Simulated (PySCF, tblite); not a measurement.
# C₄H₄BO₈ radical, a radical with neighbours: infrared bands and interaction energy, part 4 of 4

tblite 0.8.0 and PySCF 2.14.0. Atoms count from 0, parts from 1. The steps go on from the part before.

## 7. Interaction energy: minimum 2 of the search, PBE0-D3(BJ)/def2-SVP

The job: settings as JSON, then the geometry in Å.

```
{"job": {"kind": "inter", "xc": "PBE0", "basis": "def2-SVP", "disp": "d3bj"}, "charge": 0, "multiplicity": 2, "parts": [{"atoms": "0-7", "charge": 0, "multiplicity": 2}, {"atoms": "8-10", "charge": 0, "multiplicity": 1}, {"atoms": "11-13", "charge": 0, "multiplicity": 1}, {"atoms": "14-16", "charge": 0, "multiplicity": 1}]}
C      0.475756     0.604714     1.301927
B      0.187030    -0.042186    -0.056011
O     -0.775928    -0.998819    -0.139721
O      0.832545     0.314001    -1.217873
H      1.204565     1.384996     1.445019
H     -0.050564     0.310294     2.191567
H     -0.889109    -1.363972    -1.020969
H      1.524623     0.965883    -1.118981
O     -2.281524    -1.079302     2.384997
C     -2.804836    -1.491936     1.456453
O     -3.383762    -1.913440     0.563012
O     -1.922346     0.989098    -2.414699
C     -1.223333     1.868897    -2.199272
O     -0.553146     2.772490    -1.994968
O     -4.517874    -0.818544    -2.189773
C     -3.523924    -1.374269    -2.277431
O     -2.533806    -1.939187    -2.386251
```

With the program's defaults for keys left out, this is: PBE0-D3(BJ)/def2-SVP interaction energy, counterpoise and uncorrected, gas phase.

Log:

```text
part 1, own basis, geometry of the cluster
coarse grid: 6824 points
cycle   1  E = -215.2935416053  dE =  4.133e-01  |g| = 5.803e-01  |ddm| = 2.024e+00
cycle   2  E = -215.1823638832  dE =  1.112e-01  |g| = 8.020e-01  |ddm| = 1.094e+00
cycle   3  E = -215.4220476839  dE = -2.397e-01  |g| = 5.431e-02  |ddm| = 6.622e-01
cycle   4  E = -215.4234099912  dE = -1.362e-03  |g| = 1.898e-02  |ddm| = 6.531e-02
cycle   5  E = -215.4236000101  dE = -1.900e-04  |g| = 5.920e-03  |ddm| = 2.082e-02
cycle   6  E = -215.4236136609  dE = -1.365e-05  |g| = 3.377e-03  |ddm| = 6.957e-03
cycle   7  E = -215.4236190387  dE = -5.378e-06  |g| = 8.697e-04  |ddm| = 3.237e-03
final grid: 66320 points
cycle   8  E = -215.4638919562  dE = -2.076e-05  |g| = 4.616e-03  |ddm| = 1.143e-02
cycle   9  E = -215.4638855170  dE =  6.439e-06  |g| = 6.226e-03  |ddm| = 8.100e-03
cycle  10  E = -215.4639016434  dE = -1.613e-05  |g| = 4.839e-04  |ddm| = 4.567e-03
cycle  11  E = -215.4639017496  dE = -1.062e-07  |g| = 8.806e-05  |ddm| = 4.804e-04
cycle  12  E = -215.4639017551  dE = -5.546e-09  |g| = 5.944e-05  |ddm| = 1.362e-04
cycle  13  E = -215.4639017567  dE = -1.603e-09  |g| = 2.330e-05  |ddm| = 6.082e-05
cycle  14  E = -215.4639017571  dE = -3.586e-10  |g| = 5.583e-06  |ddm| = 3.296e-05
converged SCF energy = -215.4639017571

part 2, own basis, geometry of the cluster
coarse grid: 3264 points
cycle   1  E = -188.0768202869  dE =  6.724e-01  |g| = 8.301e-01  |ddm| = 2.283e+00
cycle   2  E = -187.8798526983  dE =  1.970e-01  |g| = 1.350e+00  |ddm| = 1.263e+00
cycle   3  E = -188.2030701275  dE = -3.232e-01  |g| = 2.183e-02  |ddm| = 8.090e-01
cycle   4  E = -188.2031586274  dE = -8.850e-05  |g| = 1.088e-02  |ddm| = 2.963e-02
cycle   5  E = -188.2031710398  dE = -1.241e-05  |g| = 8.022e-03  |ddm| = 1.161e-02
cycle   6  E = -188.2031828634  dE = -1.182e-05  |g| = 1.703e-03  |ddm| = 5.641e-03
cycle   7  E = -188.2031833928  dE = -5.294e-07  |g| = 1.362e-04  |ddm| = 9.934e-04
final grid: 33624 points
cycle   8  E = -188.2420768930  dE =  2.625e-06  |g| = 9.981e-03  |ddm| = 1.438e-02
cycle   9  E = -188.2420506989  dE =  2.619e-05  |g| = 1.581e-02  |ddm| = 1.439e-02
cycle  10  E = -188.2420942773  dE = -4.358e-05  |g| = 3.503e-04  |ddm| = 8.994e-03
cycle  11  E = -188.2420943015  dE = -2.422e-08  |g| = 1.104e-04  |ddm| = 3.436e-04
cycle  12  E = -188.2420943031  dE = -1.641e-09  |g| = 5.986e-05  |ddm| = 9.646e-05
cycle  13  E = -188.2420943038  dE = -6.926e-10  |g| = 1.429e-06  |ddm| = 3.732e-05
converged SCF energy = -188.2420943038

part 3, own basis, geometry of the cluster
coarse grid: 3264 points
cycle   1  E = -188.0771798472  dE =  6.728e-01  |g| = 8.297e-01  |ddm| = 2.283e+00
cycle   2  E = -187.8810824865  dE =  1.961e-01  |g| = 1.348e+00  |ddm| = 1.260e+00
cycle   3  E = -188.2032098896  dE = -3.221e-01  |g| = 2.152e-02  |ddm| = 8.073e-01
cycle   4  E = -188.2033036991  dE = -9.381e-05  |g| = 8.772e-03  |ddm| = 2.904e-02
cycle   5  E = -188.2033187832  dE = -1.508e-05  |g| = 3.053e-03  |ddm| = 8.964e-03
cycle   6  E = -188.2033192025  dE = -4.193e-07  |g| = 2.609e-03  |ddm| = 3.172e-03
final grid: 33624 points
cycle   7  E = -188.2422474791  dE =  9.103e-06  |g| = 1.211e-02  |ddm| = 1.567e-02
cycle   8  E = -188.2421872462  dE =  6.023e-05  |g| = 2.179e-02  |ddm| = 1.927e-02
cycle   9  E = -188.2422720672  dE = -8.482e-05  |g| = 2.965e-03  |ddm| = 1.323e-02
cycle  10  E = -188.2422737107  dE = -1.643e-06  |g| = 2.406e-04  |ddm| = 1.821e-03
cycle  11  E = -188.2422737227  dE = -1.207e-08  |g| = 2.819e-05  |ddm| = 2.120e-04
cycle  12  E = -188.2422737229  dE = -1.520e-10  |g| = 1.665e-06  |ddm| = 2.132e-05
converged SCF energy = -188.2422737229

part 4, own basis, geometry of the cluster
coarse grid: 3264 points
cycle   1  E = -188.0774094087  dE =  6.733e-01  |g| = 8.296e-01  |ddm| = 2.284e+00
cycle   2  E = -187.8816699344  dE =  1.957e-01  |g| = 1.347e+00  |ddm| = 1.259e+00
cycle   3  E = -188.2033812536  dE = -3.217e-01  |g| = 2.204e-02  |ddm| = 8.067e-01
cycle   4  E = -188.2034641748  dE = -8.292e-05  |g| = 1.253e-02  |ddm| = 3.011e-02
cycle   5  E = -188.2034788034  dE = -1.463e-05  |g| = 9.545e-03  |ddm| = 1.312e-02
cycle   6  E = -188.2034959812  dE = -1.718e-05  |g| = 1.446e-03  |ddm| = 6.432e-03
cycle   7  E = -188.2034963526  dE = -3.714e-07  |g| = 1.346e-04  |ddm| = 8.309e-04
final grid: 33624 points
cycle   8  E = -188.2422955866  dE =  2.192e-06  |g| = 9.828e-03  |ddm| = 1.439e-02
cycle   9  E = -188.2422702971  dE =  2.529e-05  |g| = 1.555e-02  |ddm| = 1.415e-02
cycle  10  E = -188.2423124438  dE = -4.215e-05  |g| = 3.305e-04  |ddm| = 8.839e-03
cycle  11  E = -188.2423124672  dE = -2.345e-08  |g| = 4.449e-05  |ddm| = 3.207e-04
cycle  12  E = -188.2423124671  dE =  1.581e-10  |g| = 5.248e-05  |ddm| = 5.201e-05
cycle  13  E = -188.2423124676  dE = -5.311e-10  |g| = 1.652e-06  |ddm| = 3.197e-05
converged SCF energy = -188.2423124676

part 1, own basis, relaxed alone: E = -215.4640442069 (as before)

part 2, own basis, relaxed alone: E = -188.2423558971 (as before)

part 3, own basis, relaxed alone: E = -188.2423558971 (as before)

part 4, own basis, relaxed alone: E = -188.2423558971 (as before)

cluster
final grid: 167192 points
cycle   1  E = -780.2068178618  dE = -1.506e-02  |g| = 3.558e-02  |ddm| = 4.759e-01
cycle   2  E = -780.2059064103  dE =  9.115e-04  |g| = 6.310e-02  |ddm| = 7.348e-02
cycle   3  E = -780.2073839187  dE = -1.478e-03  |g| = 1.029e-02  |ddm| = 4.206e-02
cycle   4  E = -780.2074176519  dE = -3.373e-05  |g| = 4.640e-03  |ddm| = 9.111e-03
cycle   5  E = -780.2074255114  dE = -7.860e-06  |g| = 8.243e-04  |ddm| = 3.367e-03
cycle   6  E = -780.2074257663  dE = -2.549e-07  |g| = 3.219e-04  |ddm| = 8.743e-04
cycle   7  E = -780.2074258007  dE = -3.435e-08  |g| = 1.249e-04  |ddm| = 2.646e-04
cycle   8  E = -780.2074258070  dE = -6.296e-09  |g| = 3.812e-05  |ddm| = 1.003e-04
cycle   9  E = -780.2074258077  dE = -7.028e-10  |g| = 1.817e-05  |ddm| = 4.116e-05
converged SCF energy = -780.2074258077

part 1 in the basis of the cluster
final grid: 167192 points
cycle   1  E = -215.4677455082  dE = -3.842e-03  |g| = 9.095e-03  |ddm| = 2.447e-01
cycle   2  E = -215.4677650645  dE = -1.956e-05  |g| = 9.949e-03  |ddm| = 2.100e-02
cycle   3  E = -215.4678006586  dE = -3.559e-05  |g| = 1.712e-03  |ddm| = 7.947e-03
cycle   4  E = -215.4678017242  dE = -1.066e-06  |g| = 6.431e-04  |ddm| = 1.827e-03
cycle   5  E = -215.4678019016  dE = -1.774e-07  |g| = 1.688e-04  |ddm| = 6.757e-04
cycle   6  E = -215.4678019124  dE = -1.080e-08  |g| = 3.294e-05  |ddm| = 1.422e-04
cycle   7  E = -215.4678019131  dE = -6.851e-10  |g| = 1.013e-05  |ddm| = 4.148e-05
converged SCF energy = -215.4678019131

part 2 in the basis of the cluster
final grid: 167192 points
cycle   1  E = -188.2442878263  dE = -2.194e-03  |g| = 7.686e-03  |ddm| = 2.207e-01
cycle   2  E = -188.2443026999  dE = -1.487e-05  |g| = 6.470e-03  |ddm| = 1.608e-02
cycle   3  E = -188.2443087733  dE = -6.073e-06  |g| = 2.643e-03  |ddm| = 5.114e-03
cycle   4  E = -188.2443099703  dE = -1.197e-06  |g| = 6.518e-04  |ddm| = 1.995e-03
cycle   5  E = -188.2443100245  dE = -5.424e-08  |g| = 4.213e-04  |ddm| = 6.352e-04
cycle   6  E = -188.2443100588  dE = -3.431e-08  |g| = 1.281e-05  |ddm| = 2.619e-04
cycle   7  E = -188.2443100588  dE = -3.240e-11  |g| = 2.424e-06  |ddm| = 1.144e-05
converged SCF energy = -188.2443100588

part 3 in the basis of the cluster
final grid: 167192 points
cycle   1  E = -188.2442782312  dE = -2.004e-03  |g| = 7.295e-03  |ddm| = 2.215e-01
cycle   2  E = -188.2442859748  dE = -7.744e-06  |g| = 7.851e-03  |ddm| = 1.417e-02
cycle   3  E = -188.2442949273  dE = -8.952e-06  |g| = 3.502e-03  |ddm| = 6.486e-03
cycle   4  E = -188.2442969672  dE = -2.040e-06  |g| = 1.368e-03  |ddm| = 2.733e-03
cycle   5  E = -188.2442972885  dE = -3.213e-07  |g| = 3.559e-04  |ddm| = 9.547e-04
cycle   6  E = -188.2442973140  dE = -2.543e-08  |g| = 8.750e-06  |ddm| = 2.650e-04
cycle   7  E = -188.2442973140  dE = -1.558e-11  |g| = 2.102e-06  |ddm| = 9.453e-06
converged SCF energy = -188.2442973140

part 4 in the basis of the cluster
final grid: 167192 points
cycle   1  E = -188.2438178753  dE = -1.505e-03  |g| = 5.898e-03  |ddm| = 1.885e-01
cycle   2  E = -188.2438240938  dE = -6.218e-06  |g| = 6.348e-03  |ddm| = 1.331e-02
cycle   3  E = -188.2438297928  dE = -5.699e-06  |g| = 3.077e-03  |ddm| = 5.440e-03
cycle   4  E = -188.2438314304  dE = -1.638e-06  |g| = 1.082e-03  |ddm| = 2.314e-03
cycle   5  E = -188.2438316297  dE = -1.992e-07  |g| = 2.698e-04  |ddm| = 7.448e-04
cycle   6  E = -188.2438316443  dE = -1.460e-08  |g| = 8.108e-06  |ddm| = 2.042e-04
cycle   7  E = -188.2438316443  dE = -1.558e-11  |g| = 2.070e-06  |ddm| = 9.631e-06
converged SCF energy = -188.2438316443

Interaction energy (kcal/mol)
  counterpoise       -9.139
  uncorrected       -15.198
  dispersion part    -4.630
  deformation         0.333
  binding            -8.805

Decomposition of the uncorrected value (kcal/mol)
  electrostatic     -12.714
  Pauli              11.976
  orbital            -9.830
  dispersion         -4.630

Charge of each part in the cluster: 0.007 -0.005 -0.003 0.002
```

Wall time 3 min (1 thread of Intel Xeon at 2.50GHz, shared host); peak memory 0.59 GiB.

Counterpoise interaction energy: -9.14 kcal/mol.

## 8. Counterpoise and decomposition: minimum 3 of the search, PBE0-D3(BJ)/def2-SVP

The job: settings as JSON, then the geometry in Å.

```
{"job": {"kind": "inter", "xc": "PBE0", "basis": "def2-SVP", "disp": "d3bj"}, "charge": 0, "multiplicity": 2, "parts": [{"atoms": "0-7", "charge": 0, "multiplicity": 2}, {"atoms": "8-10", "charge": 0, "multiplicity": 1}, {"atoms": "11-13", "charge": 0, "multiplicity": 1}, {"atoms": "14-16", "charge": 0, "multiplicity": 1}]}
C     -0.120231     0.688673     0.906071
B     -0.096083    -0.273085    -0.289367
O     -1.029918    -1.254762    -0.365884
O      0.831968    -0.185910    -1.300910
H      0.581225     1.498629     1.022600
H     -0.849853     0.605959     1.691532
H     -0.948950    -1.801827    -1.149351
H      1.471421     0.521340    -1.213850
O      2.914819     3.643964     1.072185
C      3.147813     3.529452     2.187927
O      3.379202     3.414712     3.300108
O      3.007863     4.415877    -2.117861
C      2.783627     3.341737    -1.803803
O      2.560124     2.260925    -1.496570
O     -0.249068    -1.747609    -3.390972
C      0.402992    -0.867587    -3.726017
O      1.038057    -0.006901    -4.130895
```

Level: PBE0-D3(BJ)/def2-SVP interaction energy, counterpoise and uncorrected, gas phase.

Log:

```text
part 1, own basis, geometry of the cluster
coarse grid: 6824 points
cycle   1  E = -215.2936705729  dE =  4.143e-01  |g| = 5.799e-01  |ddm| = 2.025e+00
cycle   2  E = -215.1838701086  dE =  1.098e-01  |g| = 7.997e-01  |ddm| = 1.088e+00
cycle   3  E = -215.4219840779  dE = -2.381e-01  |g| = 5.369e-02  |ddm| = 6.573e-01
cycle   4  E = -215.4233190173  dE = -1.335e-03  |g| = 1.863e-02  |ddm| = 6.481e-02
cycle   5  E = -215.4235065827  dE = -1.876e-04  |g| = 5.364e-03  |ddm| = 2.061e-02
cycle   6  E = -215.4235181800  dE = -1.160e-05  |g| = 3.311e-03  |ddm| = 6.609e-03
cycle   7  E = -215.4235232289  dE = -5.049e-06  |g| = 8.977e-04  |ddm| = 3.148e-03
final grid: 66320 points
cycle   8  E = -215.4640128640  dE = -2.143e-05  |g| = 4.595e-03  |ddm| = 1.176e-02
cycle   9  E = -215.4640064043  dE =  6.460e-06  |g| = 6.218e-03  |ddm| = 8.113e-03
cycle  10  E = -215.4640224601  dE = -1.606e-05  |g| = 4.949e-04  |ddm| = 4.569e-03
cycle  11  E = -215.4640225700  dE = -1.099e-07  |g| = 9.959e-05  |ddm| = 4.940e-04
cycle  12  E = -215.4640225756  dE = -5.648e-09  |g| = 7.414e-05  |ddm| = 1.431e-04
cycle  13  E = -215.4640225781  dE = -2.468e-09  |g| = 2.091e-05  |ddm| = 6.897e-05
cycle  14  E = -215.4640225785  dE = -3.589e-10  |g| = 5.378e-06  |ddm| = 3.474e-05
converged SCF energy = -215.4640225785

part 2, own basis, geometry of the cluster
coarse grid: 3264 points
cycle   1  E = -188.0775070742  dE =  6.731e-01  |g| = 8.297e-01  |ddm| = 2.284e+00
cycle   2  E = -187.8816860279  dE =  1.958e-01  |g| = 1.348e+00  |ddm| = 1.260e+00
cycle   3  E = -188.2035117766  dE = -3.218e-01  |g| = 2.234e-02  |ddm| = 8.068e-01
cycle   4  E = -188.2035885669  dE = -7.679e-05  |g| = 1.423e-02  |ddm| = 3.070e-02
cycle   5  E = -188.2036088056  dE = -2.024e-05  |g| = 1.034e-02  |ddm| = 1.438e-02
cycle   6  E = -188.2036291685  dE = -2.036e-05  |g| = 1.318e-03  |ddm| = 6.888e-03
cycle   7  E = -188.2036294708  dE = -3.023e-07  |g| = 1.344e-04  |ddm| = 7.492e-04
final grid: 33624 points
cycle   8  E = -188.2423332421  dE =  1.852e-06  |g| = 9.677e-03  |ddm| = 1.428e-02
cycle   9  E = -188.2423086934  dE =  2.455e-05  |g| = 1.532e-02  |ddm| = 1.394e-02
cycle  10  E = -188.2423495889  dE = -4.090e-05  |g| = 3.196e-04  |ddm| = 8.705e-03
cycle  11  E = -188.2423496110  dE = -2.210e-08  |g| = 3.408e-05  |ddm| = 3.105e-04
cycle  12  E = -188.2423496112  dE = -2.108e-10  |g| = 5.747e-06  |ddm| = 2.476e-05
converged SCF energy = -188.2423496112

part 3, own basis, geometry of the cluster
coarse grid: 3264 points
cycle   1  E = -188.0775909304  dE =  6.738e-01  |g| = 8.297e-01  |ddm| = 2.284e+00
cycle   2  E = -187.8820450268  dE =  1.955e-01  |g| = 1.347e+00  |ddm| = 1.259e+00
cycle   3  E = -188.2035538604  dE = -3.215e-01  |g| = 2.260e-02  |ddm| = 8.064e-01
cycle   4  E = -188.2036255515  dE = -7.169e-05  |g| = 1.553e-02  |ddm| = 3.121e-02
cycle   5  E = -188.2036519570  dE = -2.641e-05  |g| = 1.065e-02  |ddm| = 1.521e-02
cycle   6  E = -188.2036736189  dE = -2.166e-05  |g| = 1.255e-03  |ddm| = 7.082e-03
cycle   7  E = -188.2036738897  dE = -2.708e-07  |g| = 1.341e-04  |ddm| = 7.089e-04
final grid: 33624 points
cycle   8  E = -188.2423015384  dE =  1.626e-06  |g| = 9.584e-03  |ddm| = 1.425e-02
cycle   9  E = -188.2422774754  dE =  2.406e-05  |g| = 1.517e-02  |ddm| = 1.380e-02
cycle  10  E = -188.2423175751  dE = -4.010e-05  |g| = 3.155e-04  |ddm| = 8.620e-03
cycle  11  E = -188.2423175965  dE = -2.140e-08  |g| = 4.345e-05  |ddm| = 3.074e-04
cycle  12  E = -188.2423175963  dE =  1.772e-10  |g| = 5.248e-05  |ddm| = 5.134e-05
cycle  13  E = -188.2423175969  dE = -5.310e-10  |g| = 1.143e-06  |ddm| = 3.175e-05
converged SCF energy = -188.2423175969

part 4, own basis, geometry of the cluster
coarse grid: 3264 points
cycle   1  E = -188.0765138204  dE =  6.705e-01  |g| = 8.309e-01  |ddm| = 2.281e+00
cycle   2  E = -187.8781451834  dE =  1.984e-01  |g| = 1.353e+00  |ddm| = 1.266e+00
cycle   3  E = -188.2030910200  dE = -3.249e-01  |g| = 2.173e-02  |ddm| = 8.112e-01
cycle   4  E = -188.2031822744  dE = -9.125e-05  |g| = 9.953e-03  |ddm| = 2.938e-02
cycle   5  E = -188.2031951325  dE = -1.286e-05  |g| = 6.558e-03  |ddm| = 1.058e-02
cycle   6  E = -188.2032026178  dE = -7.485e-06  |g| = 1.994e-03  |ddm| = 4.930e-03
final grid: 33624 points
cycle   7  E = -188.2420678619  dE =  6.469e-06  |g| = 1.146e-02  |ddm| = 1.525e-02
cycle   8  E = -188.2420227571  dE =  4.510e-05  |g| = 1.953e-02  |ddm| = 1.746e-02
cycle   9  E = -188.2420899559  dE = -6.720e-05  |g| = 2.437e-03  |ddm| = 1.167e-02
cycle  10  E = -188.2420910705  dE = -1.115e-06  |g| = 2.860e-04  |ddm| = 1.555e-03
cycle  11  E = -188.2420910872  dE = -1.672e-08  |g| = 2.712e-05  |ddm| = 2.321e-04
cycle  12  E = -188.2420910874  dE = -1.386e-10  |g| = 1.423e-06  |ddm| = 1.973e-05
converged SCF energy = -188.2420910874

part 1, own basis, relaxed alone: E = -215.4640442069 (as before)

part 2, own basis, relaxed alone: E = -188.2423558971 (as before)

part 3, own basis, relaxed alone: E = -188.2423558971 (as before)

part 4, own basis, relaxed alone: E = -188.2423558971 (as before)

cluster
final grid: 167192 points
cycle   1  E = -780.2053468120  dE = -1.253e-02  |g| = 4.263e-02  |ddm| = 4.076e-01
cycle   2  E = -780.2032846399  dE =  2.062e-03  |g| = 8.667e-02  |ddm| = 8.802e-02
cycle   3  E = -780.2061354737  dE = -2.851e-03  |g| = 9.054e-03  |ddm| = 5.459e-02
cycle   4  E = -780.2061611007  dE = -2.563e-05  |g| = 4.305e-03  |ddm| = 8.303e-03
cycle   5  E = -780.2061677532  dE = -6.653e-06  |g| = 7.933e-04  |ddm| = 3.018e-03
cycle   6  E = -780.2061679324  dE = -1.792e-07  |g| = 4.992e-04  |ddm| = 8.972e-04
cycle   7  E = -780.2061680257  dE = -9.327e-08  |g| = 1.078e-04  |ddm| = 3.534e-04
cycle   8  E = -780.2061680308  dE = -5.133e-09  |g| = 2.885e-05  |ddm| = 8.742e-05
cycle   9  E = -780.2061680313  dE = -4.475e-10  |g| = 1.860e-05  |ddm| = 3.814e-05
converged SCF energy = -780.2061680313

part 1 in the basis of the cluster
final grid: 167192 points
cycle   1  E = -215.4661926661  dE = -2.170e-03  |g| = 6.166e-03  |ddm| = 1.615e-01
cycle   2  E = -215.4662057217  dE = -1.306e-05  |g| = 6.515e-03  |ddm| = 1.460e-02
cycle   3  E = -215.4662207716  dE = -1.505e-05  |g| = 1.509e-03  |ddm| = 5.340e-03
cycle   4  E = -215.4662215712  dE = -7.996e-07  |g| = 5.463e-04  |ddm| = 1.485e-03
cycle   5  E = -215.4662216903  dE = -1.191e-07  |g| = 1.268e-04  |ddm| = 5.155e-04
cycle   6  E = -215.4662216967  dE = -6.365e-09  |g| = 2.125e-05  |ddm| = 1.051e-04
cycle   7  E = -215.4662216970  dE = -2.962e-10  |g| = 6.812e-06  |ddm| = 2.709e-05
converged SCF energy = -215.4662216970

part 2 in the basis of the cluster
final grid: 167192 points
cycle   1  E = -188.2436837113  dE = -1.334e-03  |g| = 6.188e-03  |ddm| = 1.976e-01
cycle   2  E = -188.2436862360  dE = -2.525e-06  |g| = 7.985e-03  |ddm| = 1.589e-02
cycle   3  E = -188.2436966096  dE = -1.037e-05  |g| = 2.950e-03  |ddm| = 6.406e-03
cycle   4  E = -188.2436981255  dE = -1.516e-06  |g| = 1.056e-03  |ddm| = 2.287e-03
cycle   5  E = -188.2436983119  dE = -1.864e-07  |g| = 2.471e-04  |ddm| = 7.147e-04
cycle   6  E = -188.2436983242  dE = -1.234e-08  |g| = 5.499e-06  |ddm| = 1.892e-04
cycle   7  E = -188.2436983242  dE = -6.366e-12  |g| = 1.433e-06  |ddm| = 7.509e-06
converged SCF energy = -188.2436983242

part 3 in the basis of the cluster
final grid: 167192 points
cycle   1  E = -188.2441387730  dE = -1.820e-03  |g| = 7.422e-03  |ddm| = 2.273e-01
cycle   2  E = -188.2441371573  dE =  1.616e-06  |g| = 1.049e-02  |ddm| = 1.742e-02
cycle   3  E = -188.2441560642  dE = -1.891e-05  |g| = 3.152e-03  |ddm| = 7.977e-03
cycle   4  E = -188.2441577232  dE = -1.659e-06  |g| = 1.298e-03  |ddm| = 2.480e-03
cycle   5  E = -188.2441580080  dE = -2.848e-07  |g| = 2.696e-04  |ddm| = 8.625e-04
cycle   6  E = -188.2441580229  dE = -1.494e-08  |g| = 5.216e-06  |ddm| = 2.121e-04
cycle   7  E = -188.2441580229  dE = -6.196e-12  |g| = 1.719e-06  |ddm| = 6.784e-06
converged SCF energy = -188.2441580229

part 4 in the basis of the cluster
final grid: 167192 points
cycle   1  E = -188.2436055232  dE = -1.513e-03  |g| = 5.869e-03  |ddm| = 1.945e-01
cycle   2  E = -188.2436138326  dE = -8.309e-06  |g| = 5.622e-03  |ddm| = 1.289e-02
cycle   3  E = -188.2436180917  dE = -4.259e-06  |g| = 2.809e-03  |ddm| = 4.743e-03
cycle   4  E = -188.2436193652  dE = -1.274e-06  |g| = 1.158e-03  |ddm| = 2.213e-03
cycle   5  E = -188.2436196002  dE = -2.349e-07  |g| = 2.970e-04  |ddm| = 8.126e-04
cycle   6  E = -188.2436196178  dE = -1.764e-08  |g| = 8.885e-06  |ddm| = 2.184e-04
cycle   7  E = -188.2436196178  dE = -1.728e-11  |g| = 2.152e-06  |ddm| = 9.421e-06
converged SCF energy = -188.2436196178

Interaction energy (kcal/mol)
  counterpoise       -8.353
  uncorrected       -12.692
  dispersion part    -3.038
  deformation         0.208
  binding            -8.145

Decomposition of the uncorrected value (kcal/mol)
  electrostatic     -11.145
  Pauli               9.866
  orbital            -8.376
  dispersion         -3.038

Charge of each part in the cluster: -0.004 0.003 0.008 -0.008
```

It took 2.8 min on 1 thread of Intel Xeon at 2.50GHz, shared host; peak memory 0.59 GiB.

Counterpoise interaction energy: -8.35 kcal/mol.

## 9. Comparing the runs

Energies in kcal/mol, with wall time:

```csv
run,counterpoise,BSSE,electrostatic,Pauli,orbital,dispersion,time
PBE0-D3(BJ)/def2-SVP,-10.42,6.81,-14.66,14.41,-11.68,-5.31,8.5 min
PBE0-D4/cc-pVDZ,-9.35,7.25,-13.33,14.30,-12.09,-5.47,4.3 min
"minimum 2 of the search, PBE0-D3(BJ)/def2-SVP",-9.14,6.06,-12.71,11.98,-9.83,-4.63,3 min
"minimum 3 of the search, PBE0-D3(BJ)/def2-SVP",-8.35,4.34,-11.14,9.87,-8.38,-3.04,2.8 min
```

## 10. What came out

What follows sums up all 4 parts.

| quantity | value |
| --- | --- |
| binding energy (GFN2-xTB) | -11.28 kcal/mol |
| strongest single infrared mode (GFN2-xTB) | 2596 cm⁻¹ |
| interaction energy, counterpoise (PBE0-D3(BJ)/def2-SVP) | -10.42 kcal/mol |
| superposition error | 6.81 kcal/mol |
| binding energy (with deformation) | -10.00 kcal/mol |
| ΔG of binding, 298 K, 1 atm (xTB thermal terms) | +18.5 kcal/mol |
| range of the interaction energy over the runs of this table | -10.42 to -8.35 kcal/mol |
| runs | 7, of which 1 failed and 0 ended on unsound input |

What this shows: In the structure that the search hands on, at its xTB geometry, the leading contact, judged by the atoms' radii, is H7···O13 (hydrogen bond, 2.19 Å). Further contacts there: H6···O8 (hydrogen bond, 2.37 Å). No mode is imaginary at GFN2-xTB; the softest lies at 15 cm⁻¹. The attractive terms split as electrostatic 46 %, orbital 37 %, dispersion 17 %, against 14.41 kcal/mol of Pauli repulsion. The terms sum to the uncorrected energy, so the orbital term holds the superposition error. The superposition error is 65 % of the corrected value, so this basis is small for the task. Pairs sum to -10.73 kcal/mol; the many-body rest, +0.31, is anticooperative. With harmonic xTB thermal terms the free energy of binding in the gas phase is about +18.5 kcal/mol; soft modes make that rough. The geometry is that of tight binding, not a minimum at this level, so the binding values are rough. The interaction energy runs from -10.42 (PBE0-D3(BJ)/def2-SVP) to -8.35 kcal/mol (minimum 3 of the search, PBE0-D3(BJ)/def2-SVP).
